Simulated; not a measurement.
# B2Ru: from a guess to a relaxed structure, part 3 of 3

Aim: relax a trial structure of B2Ru and see where it ends.

DFT PBE, scalar-relativistic, plane waves, PAW. The steps go on from the part before.

## 4. Spin check on a coarse mesh

Contents of input.yaml:

```yaml
crystal:
  lattice:
    - [3.0814371699, 0.0, 0.0]
    - [-1.5407185849, 2.6686028693, 0.0]
    - [0.0, 0.0, 7.0426015516]
  atoms:
    - { symbol: B, position: [0.3333333333, 0.6666666667, 0.1337144672] }
    - { symbol: B, position: [0.3333333333, 0.6666666667, 0.8662855328] }
    - { symbol: B, position: [0.6666666667, 0.3333333333, 0.8662855328] }
    - { symbol: B, position: [0.6666666667, 0.3333333333, 0.1337144672] }
    - { symbol: Ru, position: [0.0, 0.0, 0.6858083554], spin: 1.0 }
    - { symbol: Ru, position: [0.0, 0.0, 0.3141916446], spin: 1.0 }
basis:
  ecutwfc: 420
kpoints:
  mp_grid: { grid: [6, 6, 4] }
hamiltonian:
  xc: pbe
scf:
  occupations: { method: gaussian, width: 0.1 }
  lower_state_search: "off"
output:
  forces: true
  stress: true
  eigenvalues: true
  populations: true
magnetization:
  spin_polarized: true
```

Started as:

```bash
> dft run input.yaml --threads 1 --pin off --max-ram 2560MiB --backend cpu --events-out ev --progress --plain --runs-dir out
```

The log of the run, shortened:

```text
[...]
SCF converged after 15 iterations
Magnetization: -0.0000 μB (22.0000 up, 22.0000 down)
Absolute magnetization: 0.0000 μB (∫|ρ↑−ρ↓|, with the PAW one-centre terms)
Spin contamination: 0.0000 ħ² per cell (⟨S²⟩ above its minimum at these occupations)
[...]
        0.000000       0.000000       0.108283
  P = ⅓ Tr σ = -0.0182 GPa (-0.182 kbar)
--- Band table (eV; the first three rows and the last of 42) ---
[...]
--- Löwdin populations: 6 sites ---
  site symbol       q [e]    m [muB]
     0      B      3.1683    -0.0000
     1      B      3.1683    -0.0000
     2      B      3.1683    -0.0000
     3      B      3.1683    -0.0000
     4     Ru     15.5887    -0.0000
     5     Ru     15.5887    -0.0000
  spilling = 0.003391 (of n_electrons = 44.000000)
```

It took 16 s on 1 thread of Intel Xeon at 2.50GHz (Skylake/Cascade Lake), shared host; peak memory 0.38 GiB.

Site by site:

| atom | Löwdin electrons |
| --- | --- |
| B1 | 3.17 |
| B2 | 3.17 |
| B3 | 3.17 |
| B4 | 3.17 |
| Ru5 | 15.59 |
| Ru6 | 15.59 |

The same cell is solved with trial moments on Ru. The largest site moment that stays is 0.00 μB and the cell's total 0.00 μB. The workflow keeps spin only above 0.25 μB on a site, so the next run goes without spin.

## 5. Relaxation on the finer mesh

The end of the coarse run is made exact in the group found at a tolerance of 0.06 Å and reduced to its primitive cell.

Contents of input.yaml:

```yaml
crystal:
  lattice:
    - [3.0814371699, 0.0, 0.0]
    - [-1.5407185849, 2.6686028693, 0.0]
    - [0.0, 0.0, 7.0426015516]
  atoms:
    - { symbol: B, position: [0.3333333333, 0.6666666667, 0.1337144672] }
    - { symbol: B, position: [0.3333333333, 0.6666666667, 0.8662855328] }
    - { symbol: B, position: [0.6666666667, 0.3333333333, 0.8662855328] }
    - { symbol: B, position: [0.6666666667, 0.3333333333, 0.1337144672] }
    - { symbol: Ru, position: [0.0, 0.0, 0.6858083554] }
    - { symbol: Ru, position: [0.0, 0.0, 0.3141916446] }
basis:
  ecutwfc: 420
kpoints:
  mp_grid: { grid: [12, 12, 6] }
hamiltonian:
  xc: pbe
scf:
  occupations: { method: gaussian, width: 0.1 }
output:
  forces: true
  stress: true
  eigenvalues: true
relax:
  adjacent_minimum: "off"
  f_tol: 0.01
  max_steps: 80
  cell: { stress_tol: 0.05 }
```

Started as:

```bash
> dft run input.yaml --threads 1 --pin off --max-ram 2560MiB --backend cpu --events-out ev --progress --plain --runs-dir out
```

The log of the run:

```text
Warning: RAYON_NUM_THREADS=1 ignored (pool sized by the plan → 1); use --threads N
Engine: dft, x86_64-unknown-linux-gnu
Pseudopotentials: kind: paw
Pseudopotential: B, paw, valence charge 3, recommended cutoff 420 eV (normal), B.paw
Pseudopotential: Ru, paw, valence charge 16, recommended cutoff 420 eV (normal), Ru.paw
Functional definition: PBE
  parameter kappa = 0.804
  parameter beta = 0.06672455060314922
  exchange = pbe_x(kappa = kappa, mu = beta*pi^2/3)
  correlation = pbe_c(beta = beta)
Crystal: 6 atoms, lattice volume = 57.912 Å³
Basis set: ecut = 420 eV, 1115 PW (Γ), exchange–correlation on 48×48×96 points (8 copies of the dense FFT grid, shifted against one another)
Bands: 28, of which v1, the nominal top of the filled ones, is band 22 counted from 1 (21 counted from 0)
Symmetry: 24 space group operations
Space group: P6/mmm (ITA 191), of the structure as read, at distance tolerance 3.9e-5 Å
k-points: 76 of 864
Non-local potential: B, projectors of the file, l = 0: 2, l = 1: 2, l = 2: 1
Non-local potential: Ru, projectors of the file, l = 0: 3, l = 1: 2, l = 2: 2, l = 3: 1
PAW form: soft (Blöchl's): semilocal exchange-correlation on the pseudo side does not see the compensation charge
PAW one-centre angular grid: B, 110 points (default); XC on 64 Gauss nodes
PAW one-centre angular grid: Ru, 590 points (default); XC on 64 Gauss nodes
Initial density: superposition of atomic densities (neutral atoms: chi_scale 0, normalization atom), corrected by the library's trained network
Initial wavefunctions: pseudopotential atomic-orbital guess
Functional: x = pbe(κ = 0.804, μ = 0.2195149727645171), c = pbe(β = 0.06672455060314922)
SCF iter   1: F=—  HF=-12380.503689 eV  |F-HF|=—  |Δ(HF+E_count)|=         —  Δρ=9.83e-3  dr2=5.82e-2  ethr=1.77e-3  ⟨swp⟩=5.8  Hψ=9039  notcnv=0  defer=1
preconditioner: auto → Kerker (q_TF=auto, 2.606 Å⁻¹)  [metal: Δε(μ)=0.015 eV  Ē_g=7.854 eV  σ=0.100 eV  W_gap=0.09  n_scr=22 (ndim 8)  ℏωp=25.8 eV  f_vac=0.000  D(μ)=4.16/eV (n_scr^D=50)]
SCF iter   2: F=—  HF=-12380.495684 eV  |F-HF|=—  |Δ(HF+E_count)|=   8.00e-3  Δρ=5.39e-3  dr2=2.05e-2  ethr=1.32e-4  ⟨swp⟩=1.1  Hψ=2762  notcnv=0  defer=2
SCF iter   3: F=—  HF=-12380.491874 eV  |F-HF|=—  |Δ(HF+E_count)|=   3.81e-3  Δρ=1.04e-3  dr2=1.83e-3  ethr=4.66e-5  ⟨swp⟩=2.2  Hψ=2709  notcnv=0  defer=2
SCF iter   4: F=—  HF=-12380.491669 eV  |F-HF|=—  |Δ(HF+E_count)|=   2.05e-4  Δρ=2.65e-4  dr2=5.22e-5  ethr=4.15e-6  ⟨swp⟩=2.2  Hψ=2739  notcnv=0  defer=2
SCF iter   5: F=—  HF=-12380.491690 eV  |F-HF|=—  |Δ(HF+E_count)|=   2.13e-5  Δρ=6.96e-5  dr2=5.29e-6  ethr=1.19e-7  ⟨swp⟩=2.2  Hψ=3036  notcnv=0  defer=2
SCF iter   6: F=—  HF=-12380.491690 eV  |F-HF|=—  |Δ(HF+E_count)|=   1.02e-8  Δρ=1.83e-5  dr2=2.83e-7  ethr=1.20e-8  ⟨swp⟩=2.1  Hψ=2680  notcnv=0  defer=2
SCF iter   7: F=-12380.491690 eV  HF=-12380.491690 eV  |F-HF|=3.49e-9  |Δ(HF+E_count)|=   1.40e-8  Δρ=6.34e-6  dr2=2.50e-8  ethr=2.27e-10  ⟨swp⟩=9.2  Hψ=9304  notcnv=0
SCF 1 converged in 7 iterations: F = -12380.491690 eV  dr2 = 2.50e-8
relax step   1: F+E_penalty+E_count = -12380.49168996 eV  Δ(F+E_penalty+E_count) = +0.000e0 eV  max|allowed force component| = 3.756e-1 eV/Å  Δτ_max = 0.0000 Å  P = +0.061 GPa  Ω = 57.912 Å³  (7 SCF iters, dr2 threshold 1.00e-7 eV, accepted)
Crystal: 6 atoms, lattice volume = 57.782 Å³
Initial density: handed on by an earlier stage of this run
Initial wavefunctions: those handed on with the density
iter 1 solved again at ethr=2.79e-5 eV; its pass at ethr=3.10e-3 eV (dr2=1.23e-2 eV) is discarded
SCF iter   1: F=—  HF=-12380.510031 eV  |F-HF|=—  |Δ(HF+E_count)|=         —  Δρ=2.89e-3  dr2=1.18e-2  ethr=2.79e-5  ⟨swp⟩=2.8  Hψ=10252  notcnv=0
preconditioner: auto → Kerker (q_TF=auto, 2.607 Å⁻¹)  [metal: Δε(μ)=0.018 eV  Ē_g=7.838 eV  σ=0.100 eV  W_gap=0.10  n_scr=22 (ndim 8)  ℏωp=25.8 eV  f_vac=0.000  D(μ)=3.43/eV (n_scr^D=36)]
SCF iter   2: F=—  HF=-12380.508759 eV  |F-HF|=—  |Δ(HF+E_count)|=   1.27e-3  Δρ=1.49e-3  dr2=3.29e-3  ethr=2.67e-5  ⟨swp⟩=1.0  Hψ=2128  notcnv=0
SCF iter   3: F=—  HF=-12380.508145 eV  |F-HF|=—  |Δ(HF+E_count)|=   6.15e-4  Δρ=2.26e-4  dr2=5.12e-5  ethr=7.48e-6  ⟨swp⟩=1.3  Hψ=2166  notcnv=0
SCF iter   4: F=—  HF=-12380.508132 eV  |F-HF|=—  |Δ(HF+E_count)|=   1.26e-5  Δρ=8.11e-5  dr2=6.44e-6  ethr=1.16e-7  ⟨swp⟩=2.0  Hψ=3581  notcnv=0
SCF iter   5: F=—  HF=-12380.508131 eV  |F-HF|=—  |Δ(HF+E_count)|=   7.95e-7  Δρ=2.84e-5  dr2=1.60e-6  ethr=1.46e-8  ⟨swp⟩=2.0  Hψ=3121  notcnv=0
SCF iter   6: F=-12380.508131 eV  HF=-12380.508131 eV  |F-HF|=2.25e-8  |Δ(HF+E_count)|=   1.64e-7  Δρ=5.58e-6  dr2=3.89e-8  ethr=1.36e-9  ⟨swp⟩=5.1  Hψ=8206  notcnv=0
SCF 2 converged in 6 iterations: F = -12380.508131 eV  dr2 = 3.89e-8
relax step   2: F+E_penalty+E_count = -12380.50813099 eV  Δ(F+E_penalty+E_count) = -1.644e-2 eV  max|allowed force component| = 2.617e-1 eV/Å  Δτ_max = 0.0092 Å  P = -0.306 GPa  Ω = 57.782 Å³  energy of the carried Pulay correction = +1.670e-4 eV  (6 SCF iters, dr2 threshold 6.00e-7 eV, accepted)
Crystal: 6 atoms, lattice volume = 56.879 Å³
Basis set: ecut = 420 eV, 1091 PW (Γ), exchange–correlation on 48×48×96 points (8 copies of the dense FFT grid, shifted against one another)
iter 1 solved again at ethr=1.22e-3 eV; its pass at ethr=3.10e-3 eV (dr2=5.36e-1 eV) is discarded
SCF iter   1: F=—  HF=-12380.541972 eV  |F-HF|=—  |Δ(HF+E_count)|=         —  Δρ=1.66e-2  dr2=5.42e-1  ethr=1.22e-3  ⟨swp⟩=1.0  Hψ=10318  notcnv=0
preconditioner: auto → Kerker (q_TF=auto, 2.614 Å⁻¹)  [metal: Δε(μ)=0.048 eV  Ē_g=7.911 eV  σ=0.100 eV  W_gap=0.26  n_scr=22 (ndim 8)  ℏωp=26.1 eV  f_vac=0.000  D(μ)=2.27/eV (n_scr^D=24)]
SCF iter   2: F=—  HF=-12380.497689 eV  |F-HF|=—  |Δ(HF+E_count)|=   4.43e-2  Δρ=9.08e-3  dr2=1.95e-1  ethr=1.22e-3  ⟨swp⟩=1.0  Hψ=2128  notcnv=0
SCF iter   3: F=—  HF=-12380.472193 eV  |F-HF|=—  |Δ(HF+E_count)|=   2.55e-2  Δρ=1.08e-3  dr2=2.63e-3  ethr=4.43e-4  ⟨swp⟩=2.0  Hψ=2400  notcnv=0
SCF iter   4: F=—  HF=-12380.471858 eV  |F-HF|=—  |Δ(HF+E_count)|=   3.35e-4  Δρ=3.96e-4  dr2=2.63e-4  ethr=5.98e-6  ⟨swp⟩=2.2  Hψ=3287  notcnv=0
SCF iter   5: F=—  HF=-12380.471839 eV  |F-HF|=—  |Δ(HF+E_count)|=   1.91e-5  Δρ=1.16e-4  dr2=9.52e-6  ethr=5.97e-7  ⟨swp⟩=2.2  Hψ=2956  notcnv=0
SCF iter   6: F=—  HF=-12380.471839 eV  |F-HF|=—  |Δ(HF+E_count)|=   1.96e-9  Δρ=3.84e-5  dr2=2.25e-6  ethr=2.16e-8  ⟨swp⟩=2.0  Hψ=3373  notcnv=0
SCF iter   7: F=-12380.471839 eV  HF=-12380.471839 eV  |F-HF|=1.53e-8  |Δ(HF+E_count)|=   1.04e-7  Δρ=7.81e-6  dr2=3.86e-8  ethr=1.36e-9  ⟨swp⟩=7.6  Hψ=8880  notcnv=0
SCF 3 converged in 7 iterations: F = -12380.471839 eV  dr2 = 3.86e-8
relax step   3: F+E_penalty+E_count = -12380.47183941 eV  Δ(F+E_penalty+E_count) = +3.629e-2 eV  max|allowed force component| = 6.929e-1 eV/Å  Δτ_max = 0.0477 Å  P = +1.982 GPa  Ω = 56.879 Å³  energy of the carried Pulay correction = +1.336e-3 eV  (7 SCF iters, dr2 threshold 6.00e-7 eV, rejected (line search))
[... 14 lines left out ...]
relax step   4: F+E_penalty+E_count = -12380.51835499 eV  Δ(F+E_penalty+E_count) = -1.022e-2 eV  max|allowed force component| = 5.446e-2 eV/Å  Δτ_max = 0.0131 Å  P = -0.085 GPa  Ω = 57.506 Å³  energy of the carried Pulay correction = +5.228e-4 eV  (9 SCF iters, accepted)
[... 11 lines left out ...]
relax step   5: F+E_penalty+E_count = -12380.51876491 eV  Δ(F+E_penalty+E_count) = -4.099e-4 eV  max|allowed force component| = 1.826e-2 eV/Å  Δτ_max = 0.0045 Å  P = -0.100 GPa  Ω = 57.515 Å³  energy of the carried Pulay correction = +5.113e-4 eV  (6 SCF iters, dr2 threshold 6.00e-7 eV, accepted)
[... 11 lines left out ...]
relax step   6: F+E_penalty+E_count = -12380.51886879 eV  Δ(F+E_penalty+E_count) = -1.039e-4 eV  max|allowed force component| = 7.548e-3 eV/Å  Δτ_max = 0.0013 Å  P = +0.166 GPa  Ω = 57.455 Å³  energy of the carried Pulay correction = +5.890e-4 eV  (6 SCF iters, dr2 threshold 4.36e-8 eV, accepted)
[... 12 lines left out ...]
relax step   7: F+E_penalty+E_count = -12380.51884227 eV  Δ(F+E_penalty+E_count) = +2.653e-5 eV  max|allowed force component| = 1.368e-4 eV/Å  Δτ_max = 0.0003 Å  P = -0.002 GPa  Ω = 57.491 Å³  energy of the carried Pulay correction = +5.414e-4 eV  (6 SCF iters, dr2 threshold 7.00e-8 eV, accepted)
Initial wavefunctions: pseudopotential atomic-orbital guess (no wavefunctions were taken with the density)
iter 1 solved again at ethr=2.24e-7 eV; its pass at ethr=3.10e-3 eV (dr2=9.85e-5 eV) is discarded
SCF iter   1: F=—  HF=-12380.518298 eV  |F-HF|=—  |Δ(HF+E_count)|=         —  Δρ=3.46e-5  dr2=9.98e-8  ethr=2.24e-7  ⟨swp⟩=3.6  Hψ=14890  notcnv=0
preconditioner: auto → Kerker (q_TF=auto, 2.609 Å⁻¹)  [metal: Δε(μ)=0.044 eV  Ē_g=7.849 eV  σ=0.100 eV  W_gap=0.24  n_scr=22 (ndim 8)  ℏωp=25.9 eV  f_vac=0.000  D(μ)=2.79/eV (n_scr^D=36)]
SCF iter   2: F=—  HF=-12380.518309 eV  |F-HF|=—  |Δ(HF+E_count)|=   1.18e-5  Δρ=1.79e-5  dr2=2.30e-8  ethr=2.27e-10  ⟨swp⟩=2.8  Hψ=3931  notcnv=0
SCF iter   3: F=—  HF=-12380.518309 eV  |F-HF|=—  |Δ(HF+E_count)|=   6.48e-8  Δρ=1.96e-6  dr2=7.06e-10  ethr=5.23e-11  ⟨swp⟩=2.2  Hψ=3608  notcnv=0
iter 4 did not close the SCF: its close was put off for the readings that it lacked (scf_convergence_deferred on its scf_iter line)
SCF iter   4: F=-12380.518309 eV  HF=-12380.518309 eV  |F-HF|=7.28e-12  |Δ(HF+E_count)|=  4.62e-10  Δρ=3.70e-7  dr2=2.80e-11  ethr=1.61e-12  ⟨swp⟩=2.1  Hψ=3419  notcnv=0
iter 5 did not close the SCF: its close was put off for the readings that it lacked (scf_convergence_deferred on its scf_iter line)
SCF iter   5: F=-12380.518309 eV  HF=-12380.518309 eV  |F-HF|=1.82e-12  |Δ(HF+E_count)|=  1.82e-12  Δρ=8.45e-8  dr2=2.44e-12  ethr=1.00e-12  ⟨swp⟩=1.0  Hψ=2128  notcnv=0
iter 6 did not close the SCF: its close was put off for the readings that it lacked (scf_convergence_deferred on its scf_iter line)
SCF iter   6: F=-12380.518309 eV  HF=-12380.518309 eV  |F-HF|=1.82e-12  |Δ(HF+E_count)|=  3.64e-12  Δρ=2.04e-8  dr2=2.55e-13  ethr=1.00e-12  ⟨swp⟩=1.0  Hψ=2128  notcnv=0
iter 7 did not close the SCF: its close was put off for the readings that it lacked (scf_convergence_deferred on its scf_iter line)
SCF iter   7: F=-12380.518309 eV  HF=-12380.518309 eV  |F-HF|=0.00e0  |Δ(HF+E_count)|=  1.82e-12  Δρ=6.60e-9  dr2=5.59e-14  ethr=1.00e-12  ⟨swp⟩=1.0  Hψ=2128  notcnv=0
SCF iter   8: F=-12380.518309 eV  HF=-12380.518309 eV  |F-HF|=1.82e-12  |Δ(HF+E_count)|=  1.82e-12  Δρ=2.06e-9  dr2=9.11e-15  ethr=1.00e-12  ⟨swp⟩=1.8  Hψ=4841  notcnv=0
SCF 8 converged in 8 iterations: F = -12380.518309 eV  dr2 = 9.11e-15
relax step   8: F+E_penalty+E_count = -12380.51830949 eV  Δ(F+E_penalty+E_count) = +5.328e-4 eV  max|allowed force component| = 1.547e-4 eV/Å  Δτ_max = 0.0000 Å  P = -0.009 GPa  Ω = 57.491 Å³  stress off target by 2.18e-2 GPa  SCF on the basis re-selected at this cell (its energy is not comparable with the rows above)  (8 SCF iters)
basis re-selected at this cell: Δ(F+E_penalty+E_count) = +5.328e-4 eV, ΔP = -0.006 GPa vs the last step (what re-selecting the basis moved, of the pressure what is left beyond the Pulay correction that the steps carried, after the strain that the cell walked since its last selection, with what the two solves' SCF thresholds leave and, on support functions, any second-order correction that the steps lacked; it is no measure of the basis error at this ecutwfc). This SCF's stress stands 2.18e-2 GPa from its target on what of the cell is left free (relax.cell.stress_tol is 5.00e-2 GPa) and its largest allowed force component is 1.55e-4 eV/Å (relax.f_tol is 1.00e-2 eV/Å): within both
SCF converged after 8 iterations
Free energy (F): -12380.518309 eV
Harris-Foulkes:  -12380.518309 eV  (|F-HF|=1.82e-12)
Internal energy: -12380.504346 eV  (E = F + TS)
E sigma→0 (E₀):  -12380.511328 eV
Entropy (-TS):   -0.013964 eV (-2.327 meV/atom)
Fermi energy:    15.864734 eV
--- Per-component energies (eV) ---
  E_band       = -244.828032
  E_kinetic    = 1227.943015
  E_local      = -3664.615066  (includes V_loc(G=0)·N_el)
  E_nonlocal   = 734.451921
  E_hartree    = 1272.419927
  E_xc         = -510.367596
  E_vxc        = -632.016831  (∫ρ·V_xc dr)
  E_paw        = -7236.987965  (= ΣΔE_a)
  E_vpaw       = -455.430533  (= ΣTr[D̂ρ^β])
  E_aug_tail   = -0.000391  (compensation charges beyond the density's cutoff)
  E_ewald      = -4203.348192
  E_smearing   = -0.013964  (= −TS)
  E_closure    = -0.000000  (closes the sum)
  Σ components = -12380.518309   (vs F -12380.518309, Δ=0.00e0)
--- Forces (eV/Å), atoms counted from 1 ---
  atom   1  B      0.00000000     0.00000000    -0.00012917
  atom   2  B     -0.00000000     0.00000000     0.00012917
  atom   3  B      0.00000000    -0.00000000     0.00012917
  atom   4  B      0.00000000    -0.00000000    -0.00012917
  atom   5  Ru    -0.00000000     0.00000000    -0.00015471
  atom   6  Ru    -0.00000000     0.00000000     0.00015471
  max |Σ_I F_I| component: 3.59e-17 eV/Å
--- Stress (GPa, compression-positive) ---
       -0.002345      -0.000000       0.000000
       -0.000000      -0.002345       0.000000
        0.000000       0.000000      -0.021762
  P = ⅓ Tr σ = -0.0088 GPa (-0.088 kbar)
--- Band table (eV; the first three rows and the last of 76) ---
  k-point 0: bands = ["-57.0086", "-56.9678", "-27.2596", "-26.9108", "-26.9108", "-26.9058", "-26.8772", "-26.8772", "1.1324", "4.6629", "7.8258", "11.3245", "11.3245", "12.1174", "12.1174", "12.3025", "12.6576", "13.4219", "13.4219", "14.4709", "14.4709", "15.2170", "16.1919", "16.1919", "18.6750", "18.6750", "19.2783", "21.7529"]
  k-point 1: bands = ["-57.0086", "-56.9678", "-27.2593", "-26.9108", "-26.9108", "-26.9061", "-26.8772", "-26.8772", "1.1449", "4.6083", "7.9186", "11.3450", "11.3450", "12.0104", "12.0837", "12.0837", "12.8949", "13.4591", "13.4591", "14.4143", "14.4143", "15.2131", "16.2401", "16.2401", "18.6313", "18.6313", "19.2784", "21.9095"]
  k-point 2: bands = ["-57.0086", "-56.9678", "-27.2587", "-26.9108", "-26.9108", "-26.9068", "-26.8772", "-26.8772", "1.1704", "4.5038", "8.1081", "11.3922", "11.3922", "11.6542", "12.0106", "12.0106", "13.1355", "13.5489", "13.5489", "14.2862", "14.2862", "15.2006", "16.3408", "16.3408", "18.5387", "18.5387", "19.2787", "22.1917"]
  k-point 75: bands = ["-56.9830", "-56.9427", "-27.2157", "-27.0776", "-27.0776", "-27.0395", "-27.0395", "-26.8707", "5.3931", "5.3931", "7.7659", "7.7659", "8.0628", "10.5680", "11.7623", "11.7623", "12.4660", "12.4660", "14.1723", "14.4263", "14.4263", "16.0490", "16.7646", "16.7646", "19.5321", "19.5321", "21.2113", "22.7113"]
--- Relaxed structure (7 steps of the walk, 6 accepted, 1 SCFs on fresh bases) ---
  F+E_penalty+E_count = -12380.51830949 eV   max|allowed force component| = 1.547e-4 eV/Å   (the final SCF, on the basis selected at the relaxed cell)
  cell:  # Å, volume = 57.4913 Å³
    - [3.0630711340560874, -2.869537589172455e-11, 0.0]
    - [-1.5315355670031927, 2.652697415705729, 0.0]
    - [0.0, 0.0, 7.0755083731475485]
  atoms:
    - { symbol: B, position: [0.33333333333333326, 0.6666666666666666, 0.13005779459451844] }
    - { symbol: B, position: [0.33333333333333326, 0.6666666666666666, 0.8699422054054815] }
    - { symbol: B, position: [0.6666666666666666, 0.3333333333333333, 0.8699422054054815] }
    - { symbol: B, position: [0.6666666666666666, 0.3333333333333333, 0.13005779459451844] }
    - { symbol: Ru, position: [-2.1682566773492515e-34, -2.3054296623178604e-35, 0.6843184037217331] }
    - { symbol: Ru, position: [1.5557629773301434e-34, -2.305429661915017e-35, 0.3156815962782668] }
```

Run time: 2.1 min. Hardware: 1 thread of Intel Xeon at 2.50GHz (Skylake/Cascade Lake), shared host; peak memory 0.43 GiB.

Step by step:

| step | E - E(step 1) (eV/cell) | largest force component (eV/Å) | pressure (GPa) | volume (Å³) |
| --- | --- | --- | --- | --- |
| 1 | 0.0000 | 0.3756 | 0.06 | 57.91 |
| 2 | -0.0164 | 0.2617 | -0.31 | 57.78 |
| 3 | 0.0199 | 0.6929 | 1.98 | 56.88 |
| 4 | -0.0267 | 0.0545 | -0.09 | 57.51 |
| 5 | -0.0271 | 0.0183 | -0.10 | 57.51 |
| 6 | -0.0272 | 0.0075 | 0.17 | 57.45 |
| 7 | -0.0272 | 0.0001 | 0.00 | 57.49 |
| 8 | -0.0266 | 0.0002 | -0.01 | 57.49 |

Step 1 is the start. Step 8 repeats the geometry before it on a plane-wave basis chosen anew for that cell, so its energy need not be comparable with the rows above. Step 3 was tried and not accepted.

|  | before | after | change |
| --- | --- | --- | --- |
| a (Å) | 3.081 | 3.063 | -0.6 % |
| b (Å) | 3.081 | 3.063 | -0.6 % |
| c (Å) | 7.043 | 7.076 | +0.5 % |
| volume (Å³/atom) | 9.65 | 9.58 | -0.7 % |
| shortest distance (Å) | 1.779 | 1.768 | -0.6 % |
| space group (0.01 Å) | P6/mmm | P6/mmm | same |

Forces and stress were held to the start's 24 operations: a distortion of lower symmetry was not tested.

## 6. Results

What follows sums up all 3 parts. Changes of volume or cell count from the first structure of part 1.

| quantity | value |
| --- | --- |
| symmetry at the end (tolerance 0.05 Å) | space group P6/mmm (No. 191) |
| conventional cell | a = 3.063 Å, b = 3.063 Å, c = 7.076 Å, α = 90.00°, β = 90.00°, γ = 120.00° |
| volume | 9.58 Å³/atom |
| energy over the elements | +0.09 eV/atom |
| gap on the mesh | none (metal) |

In words: The space group P6/mmm (No. 191) is kept, and the volume per atom shrinks by 9.0 % from the first guess. The formation energy is positive, so the separate elements lie lower. No finished test with a distortion of lower symmetry is shown, so the end may be a saddle point. Other magnetic orders were not searched.
